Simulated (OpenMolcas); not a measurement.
**Mn²⁺ among point charges: CASSCF levels and susceptibility**

Aim: the splitting of the states of Mn²⁺ in the field of 5 point charges, its lowest levels with spin-orbit coupling and its magnetic susceptibility.

Program: OpenMolcas 26.06. Level of theory: state-averaged CASSCF, spin-orbit coupling by RASSI with atomic mean-field integrals. These are calculated values, not measurements, unless marked.

1 further run of the same task is left out (it didn't finish).

### 1 Starting point

* Species: Mn²⁺ (manganese, Z = 25, 23 electrons)
* Basis: ANO-RCC-VDZP [5s4p2d1f], 34 functions
* Scalar Hamiltonian: DKH2, point nucleus
* Inactive shells: 1s 2s 2p 3s 3p
* Active space: 5 electrons in 5 orbitals (3d)
* Some configurations of this space: 3d5
* Orbitals: optimised for each spin and parity, averaged over all roots

Outer shells as boxes (Hund's rule):

3d5
```
3d [↑ ][↑ ][↑ ][↑ ][↑ ]
```

The ion sits among 5 point charges of -1.5 e arranged as a trigonal bipyramid (D3h), 1.74 Å from the ion, with the axial distance 1.653 Å. The active orbitals were held to one l.

The work runs as a chain of OpenMolcas steps in one folder; each step below is one input file. Labels, J, g values, rates, χT and fits are worked out afterwards by a script from the matrices that RASSI stores.

### 2 Basis and integrals

a.inp

```
&GATEWAY
Coord
1

Mn 0.0 0.0 0.0
Basis=ANO-RCC-VDZP
Group=NoSym
NoMove
AngMom=0.0 0.0 0.0
AMFI
XField
5 Angstrom 0
1.740000 0.000000 0.000000 -1.500000
-0.870000 1.506884 0.000000 -1.500000
-0.870000 -1.506884 0.000000 -1.500000
0.000000 0.000000 1.653000 -1.500000
0.000000 0.000000 -1.653000 -1.500000
&SEWARD
```

On the command line:

```
$ OMP_NUM_THREADS=1 MOLCAS_MEM=1689 MOLCAS_PROJECT=a pymolcas a.inp > a.log
```

What it wrote:

```text
Basis set label: MN.ANO-RCC...5S4P2D1F.

      Electronic valence basis set:
      ------------------
      Associated Effective Charge  25.000000 au
      Associated Actual Charge     25.000000 au
      Nuclear Model: Point charge

      Shell  nPrim  nBasis  Cartesian Spherical Contaminant
         s      21       5        X
         p      15       4        X
         d      10       2                 X
         f       6       1                 X
                  Relativistic Douglas-Kroll-Hess integrals:
                    - DKH order of Hamiltonian: 2
                    - DKH order of Properties : 0
                  Atomic mean-field integrals
```

### 3 Reference wave functions, sextets, 1 root

a.inp

```
&RASSCF
FileOrb=start.orb
Symmetry=1
Spin=6
nActEl=5 0 0
Inactive=9
Ras2=5
CIRoot=1 1 1
SDav=1
CIMx=300
Iter=120 100
PrWF=0.3
OrbListing=Nothing
MaxOrb=0
SupSym
1
10 10 11 12 13 14 23 24 25 26 27
>>> COPY $Project.JobIph JOB001
```

start.orb holds the contracted functions of the basis, ordered by shell, or the orbitals of the step before.

What it wrote, shortened:

```text
[...]
      Number of active orbitals                  5
[...]
      Spin quantum number                      2.5
[...]
      Active orbitals                            5
[...]
      Number of CSFs                             1
      Number of root(s) required                 1
[...]
      Convergence after  9 iterations
[...]
      Natural orbitals and occupation numbers for root  1
      sym 1:   1.000000   1.000000   1.000000   1.000000   1.000000
::    RASSCF root number  1 Total energy:  -1161.27761720
```

### 4 Reference wave functions, quartets, 24 roots

a.inp

```
&RASSCF
FileOrb=start.orb
Symmetry=1
Spin=4
nActEl=5 0 0
Inactive=9
Ras2=5
CIRoot=24 24 1
SDav=24
CIMx=300
Iter=120 100
PrWF=0.3
OrbListing=Nothing
MaxOrb=0
SupSym
1
10 10 11 12 13 14 23 24 25 26 27
>>> COPY $Project.JobIph JOB002
```

What it wrote, shortened:

```text
[...]
      Number of active orbitals                  5
[...]
      Spin quantum number                      1.5
[...]
      Active orbitals                            5
[...]
      Number of CSFs                            24
      Number of root(s) required                24
[...]
      Convergence after  8 iterations
[...]
      Natural orbitals and occupation numbers for root  1
      sym 1:   0.965097   1.902265   0.094197   1.034903   1.003538
      Natural orbitals and occupation numbers for root  2
      sym 1:   0.965097   1.034903   0.094197   1.902265   1.003538
      Natural orbitals and occupation numbers for root  3
      sym 1:   0.495151   1.000000   1.000000   1.000000   1.504849
::    RASSCF root number  1 Total energy:  -1161.16178995
::    RASSCF root number  2 Total energy:  -1161.16178995
::    RASSCF root number  3 Total energy:  -1161.14568248
[...]
::    RASSCF root number 21 Total energy:  -1161.02668803
::    RASSCF root number 22 Total energy:  -1161.02668803
::    RASSCF root number 23 Total energy:  -1161.00742722
::    RASSCF root number 24 Total energy:  -1161.00742721
```

### 5 Reference wave functions, doublets, 75 roots

a.inp

```
&RASSCF
FileOrb=start.orb
Symmetry=1
Spin=2
nActEl=5 0 0
Inactive=9
Ras2=5
CIRoot=75 75 1
SDav=75
CIMx=300
Iter=120 100
PrWF=0.3
OrbListing=Nothing
MaxOrb=0
SupSym
1
10 10 11 12 13 14 23 24 25 26 27
>>> COPY $Project.JobIph JOB003
```

What it wrote, shortened:

```text
[...]
      Number of active orbitals                  5
[...]
      Spin quantum number                      0.5
[...]
      Active orbitals                            5
[...]
      Number of CSFs                            75
      Number of root(s) required                75
[...]
      Convergence after  8 iterations
[...]
      Natural orbitals and occupation numbers for root  1
      sym 1:   0.108861   1.000000   1.445569   1.445569   1.000000
      Natural orbitals and occupation numbers for root  2
      sym 1:   0.108861   1.000000   1.445569   1.445569   1.000000
      Natural orbitals and occupation numbers for root  3
      sym 1:   0.163025   1.616477   0.511175   1.616477   1.092847
::    RASSCF root number  1 Total energy:  -1161.10036443
::    RASSCF root number  2 Total energy:  -1161.10036443
::    RASSCF root number  3 Total energy:  -1161.09682708
[...]
::    RASSCF root number 27 Total energy:  -1161.04016811
::    RASSCF root number 28 Total energy:  -1161.03464888
::    RASSCF root number 29 Total energy:  -1161.03464888
::    RASSCF root number 30 Total energy:  -1161.03463955
```

### 6 RASSI: spin-orbit coupling between the states

a.inp

```
&RASSI
NrOfJobIphs=3 1 24 75
1
1 2 3 4 5 6 7 8 9 10 11 12 13 14 15 16 17 18 19 20 21 22 23 24
1 2 3 4 5 6 7 8 9 10 11 12 13 14 15 16 17 18 19 20 21 22 23 24 25 26 27
28 29 30 31 32 33 34 35 36 37 38 39 40 41 42 43 44 45 46 47 48 49 50 51
52 53 54 55 56 57 58 59 60 61 62 63 64 65 66 67 68 69 70 71 72 73 74 75
IphNames
JOB001
JOB002
JOB003
EJob
SpinOrbit
DIPRint=1.0
SOCoupling=1000.0
Subsets=2
Property=9
'ANGMOM' 1 'ANGMOM' 2 'ANGMOM' 3 'MLTPL  1' 1 'MLTPL  1' 2 'MLTPL  1' 3
'AMFI' 1 'AMFI' 2 'AMFI' 3
SOProperty=3
'ANGMOM' 1 'ANGMOM' 2 'ANGMOM' 3
```

On the command line:

```
$ OMP_NUM_THREADS=1 MOLCAS_MEM=1689 MOLCAS_PROJECT=a pymolcas a.inp > a.log
```

What it wrote, shortened:

```text
SPIN-FREE ENERGIES:
  (Shifted by EMIN (a.u.) =      -1161.2776172033)
 SF State       Relative EMIN(au)   Rel lowest level(eV)    D:o, cm**(-1)      L_eff
     1             0.0000000000        0.0000000000              0.0000         0.0
     2             0.1158272497        3.1518200298          25421.1429         3.2
     3             0.1158272497        3.1518200298          25421.1429         3.2
     4             0.1319347245        3.5901267471          28956.3250         3.8
     5             0.1319347291        3.5901268723          28956.3260         3.8
     6             0.1417248816        3.8565304952          31105.0162         4.0
     7             0.1417248816        3.8565304952          31105.0162         4.0
     8             0.1427751734        3.8851103905          31335.5286         4.0
     9             0.1427751734        3.8851103905          31335.5286         4.0
    10             0.1439371357        3.9167289951          31590.5498         4.0
[...]
Eigenvalues of complex Hamiltonian:
   -----------------------------------
  (Shifted by EMIN (a.u.) =      -1161.2776172033)
 SO State       Relative EMIN(au)   Rel lowest level(eV)    D:o, cm**(-1)     J-value
     1            -0.0000717360        0.0000000000              0.0000         1.2
     2            -0.0000717360        0.0000000000              0.0000         1.2
     3            -0.0000692243        0.0000683453              0.5512         2.1
     4            -0.0000692243        0.0000683453              0.5512         2.1
     5            -0.0000679642        0.0001026339              0.8278         2.5
     6            -0.0000679642        0.0001026339              0.8278         2.5
     7             0.1152960572        3.1393175797          25320.3039         3.3
     8             0.1152960572        3.1393175797          25320.3039         3.3
     9             0.1155508922        3.1462519945          25376.2337         3.6
    10             0.1155508922        3.1462519945          25376.2337         3.6
    11             0.1158695872        3.1549241252          25446.1792         3.6
[...]
```

These steps: 22 s of run time, 1 thread, shared host.

States without spin-orbit coupling:

| state | degeneracy | E (cm-1) | free-ion L (%) |
| --- | --- | --- | --- |
| 6A1 | 1 | 0 | S (100) |
| 4E | 2 | 25421 | G (63) |
| 4E | 2 | 28956 | G (85) |
| quartet | 2 | 31105 | G (100) |
| 4E | 2 | 31336 | G (100) |
| 4A1 | 1 | 31591 | G (99) |
| 4A2 | 1 | 35952 | P (100) |
| 4E | 2 | 36255 | D (82) |
| 4E | 2 | 37081 | D (65) |
| 2E | 2 | 38902 | I (73) |
| 4A1 | 1 | 39356 | D (99) |
| 2E | 2 | 39679 | I (65) |
| doublet | 2 | 40889 | I (68) |
| 2E | 2 | 41165 | I (61) |
| 4E | 2 | 42052 | P (49) |
| 2E | 2 | 43274 | I (82) |
| 2E | 2 | 43433 | D (44) |
| 2A1 | 1 | 43506 | I (95) |
| doublet | 2 | 44339 | I (100) |
| 2E | 2 | 47131 | D (59) |
| 2A2 | 1 | 48283 | F (80) |
| 2A1 | 1 | 49464 | D (97) |
| 2E | 2 | 49971 | G (45) |
| 2E | 2 | 50159 | F (45) |

With spin-orbit coupling:

| E (cm-1) | Degeneracy | Label | 2S+1 | g |
| --- | --- | --- | --- | --- |
| 0.0 | 2 | E1/2 | 6 | 0.00 0.00 10.01 |
| 0.6 | 2 | E3/2 | 6 | 0.00 0.00 6.01 |
| 0.8 | 2 | E1/2 | 6 | 2.00 6.01 6.01 |
| 25320 | 2 | E1/2 | 4 | 0.00 0.00 8.00 |
| 25376 | 2 | E3/2 | 4 | 0.00 0.00 4.00 |
| 25446 | 2 | E1/2 | 4 | 0.00 0.31 0.31 |
| 25527 | 2 | E1/2 | 4 | 0.27 0.27 4.00 |
| 28794 | 2 | E1/2 | 4 | 0.00 0.00 10.00 |
| 28899 | 2 | E1/2 | 4 | 0.00 0.00 6.00 |
| 29005 | 2 | E3/2 | 4 | 0.00 0.00 2.00 |
| 29113 | 2 | E1/2 | 4 | 0.00 0.00 2.00 |
| 31097 | 2 | E3/2 | 4 | 0.00 0.00 12.00 |
| 31106 | 2 | E1/2 | 4 | 0.00 0.00 8.00 |
| 31109 | 2 | E3/2 | 4 |  |
| 31110 | 2 | E1/2 | 4 | 0.00 0.00 3.99 |
| 31322 | 2 | E1/2 | 4 | 0.00 0.00 2.01 |
| 31331 | 2 | E1/2 | 4 | 0.00 0.00 14.00 |
| 31337 | 2 | E1/2 | 4 | 0.00 0.00 6.00 |
| 31340 | 2 | E3/2 | 4 | 0.00 0.00 10.00 |
| 31589 | 2 | E1/2 | 4 | 2.00 4.00 4.00 |
| 31591 | 2 | E3/2 | 4 | 0.00 0.00 6.01 |
| 35857 | 2 | E1/2 | 4 | 1.96 3.80 3.80 |
| 35861 | 2 | E3/2 | 4 | 0.00 0.00 5.90 |
| 36164 | 2 | E1/2 | 4 | 0.00 0.00 6.17 |

The table of states holds 24 of 58 computed; the rest, higher up, is left out. Labels of spin-orbit levels are those of the rotation subgroup (D3 for D3h). Principal g values are given for doublets only; a zero marks a field direction without first-order Zeeman splitting.

Powder χT (cm³ K/mol): 4.37 at 2 K, 4.38 at 5 K, 4.39 at 10 K, 4.39 at 20 K, 4.39 at 50 K, 4.39 at 100 K, 4.39 at 150 K, 4.39 at 200 K, 4.39 at 250 K, 4.39 at 300 K.

Orbitals of the lowest block (energies include the constant potential of the surroundings):

| shell | space | energy (hartree) | mean occupation | ⟨r²⟩ (bohr²) |
| --- | --- | --- | --- | --- |
| 1s | inactive | -240.8266 | 2.000 | 0.00495 |
| 2s | inactive | -27.8683 | 2.000 | 0.0910 |
| 2p | inactive | -23.2276 | 6.000 | 0.0745 |
| 3s | inactive | -2.2252 | 2.000 | 0.839 |
| 3p | inactive | -0.8397 | 6.000 | 0.970 |
| 3d | RAS2 |  | 5.000 | 1.67 |

### 7 Summary of results

```
                 quantity                               value
                   method                              CASSCF
   spin-free ground state     6A1, 1-fold in its orbital part
             lowest level  2-fold E1/2, g = 0.00, 0.00, 10.01
               next level                            0.6 cm⁻¹
              χT at 300 K                      4.39 cm³ K/mol
effective moment at 300 K                             5.92 μB
```

The spin-free ground state (6A1) comes to 100 % from free-ion S terms and keeps the highest spin of the shell. χT at 300 K is 4.39, against 4.39 cm³ K/mol for the spin alone, as a half-filled shell (L = 0) has no orbital moment. An active space of the d shell alone favours high spin; real ions in strong fields can be low spin. The field of point charges can differ much from that of real complexes. With metal d orbitals alone active, the gaps between spin states are rough; where two lie within a few thousand cm-1, their order is open. Point charges carry no covalency, so the field is a model and not that of real ligands.

Run time: the OpenMolcas run behind this took 22 s (wall time) on one thread (processor not recorded).
